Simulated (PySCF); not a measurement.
# NiH₄O₄: ligand-field states, part 2 of 3

PySCF 2.14.0. Atoms count from 0.

### Step 5. Ligand-field states: state-averaged CASSCF (angle to the S4 axis at 60°)

The job: settings as JSON, then the geometry in Å.

```
{"job": {"kind": "lf", "basis": {"metal": "x2c-TZVPall", "ligand": "x2c-SVPall"}, "nevpt": true, "reuse": true}, "charge": 0, "metal": "Ni", "open_shell": "d6"}
Ni     0.000000     0.000000     0.000000
O      1.034909     1.034909     0.845000
H      0.799905     1.931276     1.115000
O     -1.034909    -1.034909     0.845000
H     -0.799905    -1.931276     1.115000
O     -1.034909     1.034909    -0.845000
H     -1.931276     0.799905    -1.115000
O      1.034909    -1.034909    -0.845000
H      1.931276    -0.799905    -1.115000
```

Level: state-averaged CASSCF of the metal d shell, SC-NEVPT2 on the averaged canonical orbitals, state-interaction spin-orbit coupling.

What it wrote:

```text
basis functions 124, electrons 64, active (6e, 5o)
start from the orbitals of the previous structure
stage 1: DIIS on the effective Fock matrix, level shift 0.30
cycle   1  E = -1816.6905218402  dE = -1.817e+03  max|g| = 1.922e+00
cycle   2  E = -1819.8772611892  dE = -3.187e+00  max|g| = 4.556e-01
cycle   3  E = -1820.0534933766  dE = -1.762e-01  max|g| = 7.374e-01
cycle   4  E = -1820.3684114100  dE = -3.149e-01  max|g| = 1.851e-01
cycle   5  E = -1820.3928067092  dE = -2.440e-02  max|g| = 1.298e-01
cycle   6  E = -1820.4141408948  dE = -2.133e-02  max|g| = 6.463e-02
cycle   7  E = -1820.4125027063  dE =  1.638e-03  max|g| = 1.683e-01
cycle   8  E = -1820.3945439570  dE =  1.796e-02  max|g| = 1.443e-01
cycle   9  E = -1820.3785356273  dE =  1.601e-02  max|g| = 9.455e-02
cycle  10  E = -1820.3376040458  dE =  4.093e-02  max|g| = 1.169e-01
cycle  11  E = -1820.3036731958  dE =  3.393e-02  max|g| = 1.559e-01
cycle  12  E = -1820.2432529274  dE =  6.042e-02  max|g| = 2.219e-01
cycle  13  E = -1820.1543652012  dE =  8.889e-02  max|g| = 3.014e-01
cycle  14  E = -1820.0785216016  dE =  7.584e-02  max|g| = 3.705e-01
cycle  15  E = -1819.8485978762  dE =  2.299e-01  max|g| = 6.131e-01
stage 2: quasi-Newton rotations from the point of smallest gradient
cycle  17  E = -1820.4326927126  dE = -1.855e-02  max|g| = 3.983e-02
cycle  19  E = -1820.4366898246  dE = -3.997e-03  max|g| = 3.249e-02
cycle  20  E = -1820.4382033202  dE = -1.513e-03  max|g| = 8.588e-03
cycle  21  E = -1820.4383946650  dE = -1.913e-04  max|g| = 4.521e-03
cycle  22  E = -1820.4384204150  dE = -2.575e-05  max|g| = 1.393e-03
cycle  23  E = -1820.4384269903  dE = -6.575e-06  max|g| = 7.786e-04
cycle  24  E = -1820.4384275155  dE = -5.252e-07  max|g| = 1.946e-04
cycle  25  E = -1820.4384276169  dE = -1.014e-07  max|g| = 8.656e-05
cycle  26  E = -1820.4384276277  dE = -1.081e-08  max|g| = 4.981e-05
cycle  27  E = -1820.4384276311  dE = -3.431e-09  max|g| = 7.370e-06
converged average energy = -1820.4384276311

 mult deg   label        CASSCF/cm-1   NEVPT2/cm-1
   3   1   3A                  0.0           0.0
   5   1   5B              -4661.5        4256.5
   1   1   1B              10946.7        8354.1
   1   1   1B               8302.9        8812.1
   3   2   3E               6631.7       10054.3
   3   2   3E               7454.6       10555.8
   1   1   1A              13197.1       13683.0
   1   2   1E              15281.1       16313.1
   5   1   5A              -3634.0       18063.5
   3   1   3A              12681.9       19652.4
   1   2   1E              15852.6       20072.8
   3   1   3B              12748.2       20950.8
   3   1   3B              16380.0       24922.4
   5   2   5E               4477.0       25231.2
   3   1   3A              18923.4       27522.4
   1   1   1A              21979.4       27868.2
   3   1   3B              14570.1       28432.5
   3   2   3E              16593.4       30001.1
   3   1   3A              15217.6       30006.6
   1   1   1A              24352.9       30613.1
   1   1   1B              23288.9       31043.1
   1   1   1A              23734.5       31657.3
   3   1   3B              24985.4       31831.1
   5   1   5B              11431.9       33631.1
   1   1   1A              31244.7       33831.0
   1   1   1B              21998.1       34162.6
   3   1   3A              22917.8       34269.3
   3   1   3B              21076.9       35042.8
   3   1   3B              28160.1       36693.7
   3   2   3E              22301.5       36798.8
   3   2   3E              23144.5       37413.9
   3   2   3E              24747.0       39236.0
   1   1   1B              29171.6       39592.1
   3   1   3A              25343.8       40835.4
   3   2   3E              29889.3       40896.9
   1   2   1E              29056.4       42373.0
   1   2   1E              31294.5       44543.0
   1   2   1E              35346.3       45586.9
   3   2   3E              30754.5       45925.5
   1   1   1A              43076.2       47239.7
   3   1   3A              33511.7       47597.4
   1   1   1A              35817.4       47697.7
   1   2   1E              40279.8       47813.4
   1   1   1B              36170.4       47854.3
   3   1   3B              32217.5       47946.0
   3   1   3A              32240.4       48509.3
   1   1   1B              40667.8       48994.3
   1   2   1E              43340.8       49125.2
   3   2   3E              38849.2       49227.6
   1   1   1B              39661.4       49313.0
   3   1   3A              36621.8       54560.8
   1   1   1A              44629.4       54989.9
   3   1   3B              37252.7       55358.7
   3   1   3B              53743.1       57552.2
   1   1   1A              41552.3       57556.6
   3   1   3A              51412.8       58362.3
   1   2   1E              49216.6       58661.7
   1   1   1B              54442.0       60572.7
   3   2   3E              50110.9       60995.3
   3   1   3A              56412.6       63345.3

spin-orbit levels / cm-1
      0.00  x1  3A 0.99
     21.15  x2  3A 0.99
   4241.93  x1  5B 0.99
   4242.38  x1  5B 0.99
   4285.46  x2  5B 0.99
   4299.47  x1  5B 0.99
   8023.02  x1  1B 0.82 3E 0.17
   8635.15  x1  1B 0.85 3E 0.07 3E 0.06
  10083.34  x1  3E 0.93 1B 0.04
  10118.41  x1  3E 0.99
  10118.47  x1  3E 0.99
  10200.55  x1  3E 0.98
  10216.69  x1  3E 0.98
  10254.32  x1  3E 0.51 3E 0.42 1B 0.07
  10472.62  x1  3E 0.70 3E 0.23 1B 0.06
  10568.56  x1  3E 0.68 3E 0.19 1B 0.08
  10634.67  x1  3E 0.99
  10634.72  x1  3E 0.99
  10806.79  x1  3E 0.94
  10947.50  x1  3E 0.97
  13841.59  x1  1A 0.97
  16360.33  x1  1E 0.99
  16360.42  x1  1E 0.99
  18098.97  x1  5A 0.98
  18108.69  x2  5A 0.98
  18140.23  x1  5A 0.99
  18140.28  x1  5A 0.99
  19529.32  x2  3A 0.69 1E 0.28
  19760.14  x1  3A 0.97
  20191.95  x1  1E 0.61 3A 0.28 3B 0.10
```

It took 6.9 s on 1 thread of Intel Xeon Platinum 8559C, shared host; peak memory 0.3 GiB.

Warnings kept with the result: strongly covalent, metal-shell active space is small for this complex.

In short:

| quantity | value |
| --- | --- |
| spin-orbit constant ζ | 543 cm⁻¹ |

Powder susceptibility:

| T (K) | χT (cm³ K/mol) | μ(eff) |
| --- | --- | --- |
| 2 | 0.147 | 1.08 |
| 20 | 0.952 | 2.76 |
| 100 | 1.084 | 2.94 |
| 300 | 1.103 | 2.97 |

### Step 6. Ligand-field states: state-averaged CASSCF (angle to the S4 axis at 65°)

The job: settings as JSON, then the geometry in Å.

```
{"job": {"kind": "lf", "basis": {"metal": "x2c-TZVPall", "ligand": "x2c-SVPall"}, "nevpt": true, "reuse": true}, "charge": 0, "metal": "Ni", "open_shell": "d6"}
Ni     0.000000     0.000000     0.000000
O      1.083047     1.083047     0.714225
H      0.863424     1.994795     0.942439
O     -1.083047    -1.083047     0.714225
H     -0.863424    -1.994795     0.942439
O     -1.083047     1.083047    -0.714225
H     -1.994795     0.863424    -0.942439
O      1.083047    -1.083047    -0.714225
H      1.994795    -0.863424    -0.942439
```

Level: state-averaged CASSCF of the metal d shell, SC-NEVPT2 on the averaged canonical orbitals, state-interaction spin-orbit coupling.

What it wrote:

```text
basis functions 124, electrons 64, active (6e, 5o)
start from the orbitals of the previous structure
stage 1: DIIS on the effective Fock matrix, level shift 0.30
cycle   1  E = -1819.1784779850  dE = -1.819e+03  max|g| = 1.141e+00
cycle   2  E = -1820.2734344610  dE = -1.095e+00  max|g| = 2.451e-01
cycle   3  E = -1820.2427335463  dE =  3.070e-02  max|g| = 5.365e-01
cycle   4  E = -1820.3551057909  dE = -1.124e-01  max|g| = 8.383e-02
cycle   5  E = -1820.4161188798  dE = -6.101e-02  max|g| = 7.251e-02
cycle   6  E = -1820.3643555804  dE =  5.176e-02  max|g| = 1.451e-01
cycle   7  E = -1820.1676081934  dE =  1.967e-01  max|g| = 3.713e-01
cycle   8  E = -1819.8636191774  dE =  3.040e-01  max|g| = 5.941e-01
cycle   9  E = -1819.3659757196  dE =  4.976e-01  max|g| = 8.716e-01
cycle  10  E = -1818.9170493591  dE =  4.489e-01  max|g| = 1.255e+00
cycle  11  E = -1818.5917213179  dE =  3.253e-01  max|g| = 1.476e+00
cycle  12  E = -1818.4286127701  dE =  1.631e-01  max|g| = 1.515e+00
cycle  13  E = -1818.3518605272  dE =  7.675e-02  max|g| = 1.535e+00
cycle  14  E = -1818.3910361168  dE = -3.918e-02  max|g| = 1.437e+00
cycle  15  E = -1818.4614877761  dE = -7.045e-02  max|g| = 1.483e+00
stage 2: quasi-Newton rotations from the point of smallest gradient
cycle  17  E = -1820.4193400802  dE = -3.221e-03  max|g| = 1.080e-01
cycle  18  E = -1820.4259910305  dE = -6.651e-03  max|g| = 7.627e-02
cycle  19  E = -1820.4289054575  dE = -2.914e-03  max|g| = 5.168e-03
cycle  20  E = -1820.4290077236  dE = -1.023e-04  max|g| = 1.830e-03
cycle  21  E = -1820.4290327561  dE = -2.503e-05  max|g| = 1.226e-03
cycle  22  E = -1820.4290355963  dE = -2.840e-06  max|g| = 3.214e-04
cycle  23  E = -1820.4290362907  dE = -6.944e-07  max|g| = 1.516e-04
cycle  24  E = -1820.4290363645  dE = -7.381e-08  max|g| = 6.420e-05
cycle  25  E = -1820.4290363711  dE = -6.567e-09  max|g| = 2.797e-05
cycle  26  E = -1820.4290363737  dE = -2.655e-09  max|g| = 4.957e-06
converged average energy = -1820.4290363737

 mult deg   label        CASSCF/cm-1   NEVPT2/cm-1
   3   1   3A                  0.0           0.0
   1   1   1B              11351.6        8640.7
   3   2   3E               5851.9        8785.5
   1   1   1B               8473.8        8847.4
   5   1   5B                -90.7        8973.1
   1   1   1A              14244.3       14269.8
   1   2   1E              14805.4       15833.9
   3   2   3E              11784.1       18634.6
   5   1   5A               -559.7       21549.6
   3   1   3A              16879.3       24635.9
   1   1   1A              21096.1       24826.0
   3   1   3B              13846.6       25757.6
   1   2   1E              19459.7       25983.8
   3   2   3E              16974.5       26959.3
   5   2   5E               6626.4       28217.0
   3   1   3B              19436.9       28354.3
   3   1   3B              17566.4       32399.7
   3   1   3B              27593.5       32870.3
   3   1   3A              22429.0       33566.1
   3   1   3A              18375.9       34413.0
   3   1   3A              26857.0       35110.1
   1   1   1B              25011.3       36443.4
   1   1   1A              28374.7       36823.0
   3   1   3B              24469.0       36984.1
   1   1   1B              25963.6       37122.7
   1   1   1A              36912.8       37389.8
   3   1   3B              32642.3       39789.1
   3   2   3E              25118.2       39801.0
   1   2   1E              31450.6       39887.4
   1   1   1A              29069.1       41319.6
   5   1   5B              19042.7       41842.3
   3   2   3E              28927.8       43476.2
   3   2   3E              27069.0       43527.2
   1   1   1B              31437.9       43784.6
   3   1   3A              28782.0       44874.0
   1   1   1B              37376.2       45403.6
   3   2   3E              32711.5       45772.7
   1   1   1B              44605.3       47672.9
   1   2   1E              33701.0       47832.6
   1   1   1A              38050.3       51164.9
   3   2   3E              35801.0       51631.7
   1   2   1E              43124.0       51684.0
   3   1   3A              36253.7       52214.0
   1   1   1A              47910.7       53419.0
   1   2   1E              39968.1       53507.8
   1   2   1E              48199.4       56255.0
   3   1   3A              40455.3       56364.1
   3   1   3B              38481.5       58156.2
   3   2   3E              45745.9       58264.8
   1   1   1A              48319.8       58835.4
   3   1   3B              44022.8       62272.5
   3   1   3A              43592.4       62600.7
   1   1   1B              47769.7       63931.2
   3   2   3E              54148.5       64204.2
   1   1   1A              48938.6       64657.0
   3   1   3A              56730.6       64903.0
   1   2   1E              55234.7       65135.8
   1   1   1B              61293.3       65645.2
   3   1   3B              60348.2       66427.1
   3   2   3E              60174.9       69281.7

spin-orbit levels / cm-1
      0.00  x1  3A 0.99
     26.08  x2  3A 0.99
   7885.44  x1  3E 0.51 1B 0.47
   8294.29  x1  3E 0.60 1B 0.35 5B 0.04
   8708.96  x1  5B 0.50 3E 0.49
   8719.93  x1  5B 0.52 3E 0.48
   8722.68  x2  3E 0.67 5B 0.33
   9020.65  x1  5B 0.79 1B 0.18
   9178.18  x2  5B 0.67 3E 0.32
   9289.27  x1  3E 0.39 1B 0.39 5B 0.17
   9302.34  x1  3E 0.50 5B 0.50
   9312.18  x1  3E 0.52 5B 0.48
   9502.72  x1  3E 0.48 1B 0.45 1B 0.07
  14302.40  x1  1A 0.98
  15910.62  x2  1E 0.99
  18509.65  x1  3E 0.97
  18545.65  x1  3E 0.97
  18665.63  x2  3E 0.98
  18853.53  x1  3E 0.96
  18878.82  x1  3E 0.99
  21611.69  x1  5A 0.98
  21628.38  x2  5A 0.98
  21678.72  x1  5A 0.97
  21679.29  x1  5A 0.97
  24606.50  x2  3A 0.92 1E 0.05
  24654.32  x1  3A 0.85 1A 0.12
  24999.81  x1  1A 0.86 3A 0.12
  25500.41  x2  3B 0.65 1E 0.28
  25729.07  x1  3B 0.91 3E 0.08
  26353.16  x2  1E 0.65 3B 0.27 3E 0.04
```

Run time: 7 s. Hardware: 1 thread of Intel Xeon Platinum 8559C, shared host; peak memory 0.3 GiB.

Warnings kept with the result: strongly covalent, metal-shell active space is small for this complex.

In short:

| quantity | value |
| --- | --- |
| spin-orbit constant ζ | 544 cm⁻¹ |

Powder susceptibility:

| T (K) | χT (cm³ K/mol) | μ(eff) |
| --- | --- | --- |
| 2 | 0.123 | 0.99 |
| 20 | 0.913 | 2.70 |
| 100 | 1.104 | 2.97 |
| 300 | 1.125 | 3.00 |

### Step 7. Ligand-field states: state-averaged CASSCF (angle to the S4 axis at 72°)

The job: settings as JSON, then the geometry in Å.

```
{"job": {"kind": "lf", "basis": {"metal": "x2c-TZVPall", "ligand": "x2c-SVPall"}, "nevpt": true, "reuse": true}, "charge": 0, "metal": "Ni", "open_shell": "d6"}
Ni     0.000000     0.000000     0.000000
O      1.136522     1.136522     0.522239
H      0.933986     2.065357     0.689108
O     -1.136522    -1.136522     0.522239
H     -0.933986    -2.065357     0.689108
O     -1.136522     1.136522    -0.522239
H     -2.065357     0.933986    -0.689108
O      1.136522    -1.136522    -0.522239
H      2.065357    -0.933986    -0.689108
```

Level: state-averaged CASSCF of the metal d shell, SC-NEVPT2 on the averaged canonical orbitals, state-interaction spin-orbit coupling.

What it wrote:

```text
basis functions 124, electrons 64, active (6e, 5o)
start from the orbitals of the previous structure
stage 1: DIIS on the effective Fock matrix, level shift 0.30
cycle   1  E = -1818.0704960919  dE = -1.818e+03  max|g| = 1.314e+00
cycle   2  E = -1819.9881396175  dE = -1.918e+00  max|g| = 4.034e-01
cycle   3  E = -1819.9236446915  dE =  6.449e-02  max|g| = 8.159e-01
cycle   4  E = -1820.3441877761  dE = -4.205e-01  max|g| = 2.159e-01
cycle   5  E = -1820.3479485117  dE = -3.761e-03  max|g| = 1.541e-01
cycle   6  E = -1820.3205239356  dE =  2.742e-02  max|g| = 1.639e-01
cycle   7  E = -1820.2951196432  dE =  2.540e-02  max|g| = 1.912e-01
cycle   8  E = -1820.2389611112  dE =  5.616e-02  max|g| = 2.666e-01
cycle   9  E = -1820.1468678258  dE =  9.209e-02  max|g| = 3.650e-01
cycle  10  E = -1820.0404271301  dE =  1.064e-01  max|g| = 4.529e-01
cycle  11  E = -1819.8600713941  dE =  1.804e-01  max|g| = 5.924e-01
cycle  12  E = -1819.7072887224  dE =  1.528e-01  max|g| = 6.755e-01
cycle  13  E = -1819.5918307352  dE =  1.155e-01  max|g| = 7.265e-01
cycle  14  E = -1819.4685480469  dE =  1.233e-01  max|g| = 8.443e-01
cycle  15  E = -1819.3992881538  dE =  6.926e-02  max|g| = 8.100e-01
stage 2: quasi-Newton rotations from the point of smallest gradient
cycle  18  E = -1820.3721264178  dE = -2.418e-02  max|g| = 6.826e-02
cycle  19  E = -1820.4017750217  dE = -2.965e-02  max|g| = 4.917e-02
cycle  20  E = -1820.4061962918  dE = -4.421e-03  max|g| = 2.172e-02
cycle  21  E = -1820.4069395929  dE = -7.433e-04  max|g| = 1.379e-02
cycle  22  E = -1820.4070527463  dE = -1.132e-04  max|g| = 4.006e-03
cycle  23  E = -1820.4070779840  dE = -2.524e-05  max|g| = 9.232e-04
cycle  24  E = -1820.4070820206  dE = -4.037e-06  max|g| = 8.664e-04
cycle  25  E = -1820.4070828101  dE = -7.895e-07  max|g| = 3.885e-04
cycle  26  E = -1820.4070830473  dE = -2.372e-07  max|g| = 1.435e-04
cycle  27  E = -1820.4070830883  dE = -4.096e-08  max|g| = 8.412e-05
cycle  28  E = -1820.4070831016  dE = -1.333e-08  max|g| = 4.182e-05
cycle  29  E = -1820.4070831047  dE = -3.136e-09  max|g| = 2.109e-05
cycle  30  E = -1820.4070831054  dE = -6.196e-10  max|g| = 1.270e-05
cycle  31  E = -1820.4070831055  dE = -1.271e-10  max|g| = 3.916e-06
converged average energy = -1820.4070831055

 mult deg   label        CASSCF/cm-1   NEVPT2/cm-1
   3   1   3A                  0.0           0.0
   1   1   1B              12001.3        8739.8
   1   1   1B               8494.4        8804.1
   3   2   3E               4287.0       10333.5
   5   1   5B               5981.7       16526.3
   1   1   1A              14253.3       16935.0
   1   2   1E              13977.8       16989.8
   3   2   3E              21379.6       24706.7
   1   1   1A              19985.6       24879.1
   3   2   3E              12654.3       26225.7
   5   1   5A               3510.5       26720.0
   3   1   3B              11344.5       28573.4
   1   2   1E              21145.3       32588.0
   3   1   3A              22351.2       33017.4
   5   2   5E               9604.8       34339.3
   3   1   3B              24850.3       34622.9
   1   2   1E              34220.8       38069.6
   3   1   3B              32180.6       38524.5
   3   1   3B              21665.5       38984.6
   3   1   3A              21999.6       39061.0
   1   1   1B              25596.5       39837.1
   3   1   3B              29088.9       41124.2
   3   1   3A              26433.7       42315.5
   3   1   3A              32520.1       42377.6
   1   1   1A              33915.0       44586.8
   1   1   1A              44271.5       45385.9
   1   1   1B              29348.1       45693.0
   3   2   3E              28699.6       46795.1
   3   1   3A              32206.7       47213.9
   1   1   1B              34661.1       47217.6
   1   1   1B              40571.8       47394.9
   3   1   3B              37418.3       48465.1
   1   1   1A              32904.8       48477.7
   3   2   3E              30067.9       50083.8
   3   2   3E              33961.3       50365.1
   3   2   3E              36361.3       52838.1
   1   2   1E              37096.3       54407.0
   5   1   5B              29041.2       54413.0
   1   1   1B              50284.1       55809.3
   1   2   1E              46584.3       57572.2
   1   1   1A              41098.5       57968.1
   3   1   3A              41815.8       58632.3
   1   2   1E              45559.3       62178.9
   3   2   3E              44574.4       62872.3
   1   1   1A              56024.9       63419.3
   1   1   1A              53085.2       63427.2
   1   2   1E              55298.0       68062.6
   3   1   3B              46966.8       68419.4
   3   2   3E              60837.6       68734.3
   3   1   3A              49928.9       68743.8
   1   1   1A              64789.6       70296.2
   3   2   3E              54235.6       72362.9
   3   1   3B              52960.4       72459.1
   1   1   1A              57841.1       74607.3
   3   1   3A              52709.4       75173.5
   3   1   3A              64387.0       75533.4
   1   1   1B              57232.3       75662.1
   1   2   1E              64144.6       76268.1
   3   1   3B              69207.6       77008.1
   3   1   3B              63826.0       77322.3

spin-orbit levels / cm-1
      0.00  x1  3A 0.99
     24.29  x2  3A 1.00
   8437.86  x1  1B 0.82 3E 0.17
   8729.58  x1  1B 0.92 3E 0.07
  10363.16  x1  3E 0.93 1B 0.07
  10400.60  x1  3E 0.99
  10400.63  x1  3E 0.99
  10507.52  x1  3E 0.99
  10532.97  x1  3E 1.00
  10593.08  x1  3E 0.83 1B 0.17
  16557.52  x1  5B 0.99
  16560.28  x1  5B 0.99
  16577.33  x2  5B 0.99
  16583.14  x1  5B 1.00
  17000.89  x1  1A 0.99
  17065.65  x1  1E 1.00
  17065.70  x1  1E 1.00
  24561.84  x1  3E 0.97
  24563.64  x1  3E 0.97
  24751.48  x1  3E 0.99
  24751.51  x1  3E 0.99
  24781.48  x1  1A 0.84 3E 0.12
  24948.95  x1  3E 0.98
  24956.06  x1  3E 0.96
  26029.35  x1  3E 0.78 5A 0.18
  26093.56  x1  3E 0.77 5A 0.21
  26140.49  x1  3E 0.84 5A 0.15
  26140.51  x1  3E 0.84 5A 0.15
  26332.64  x1  3E 0.98
  26434.10  x1  3E 0.63 5A 0.25 1A 0.11
```

It took 7.2 s on 1 thread of Intel Xeon Platinum 8559C, shared host; peak memory 0.3 GiB.

Warnings kept with the result: strongly covalent, metal-shell active space is small for this complex.

From this job:

| quantity | value |
| --- | --- |
| spin-orbit constant ζ | 547 cm⁻¹ |

Powder susceptibility:

| T (K) | χT (cm³ K/mol) | μ(eff) |
| --- | --- | --- |
| 2 | 0.130 | 1.02 |
| 20 | 0.925 | 2.72 |
| 100 | 1.093 | 2.96 |
| 300 | 1.112 | 2.98 |

(Continued in part 3 of 3.)
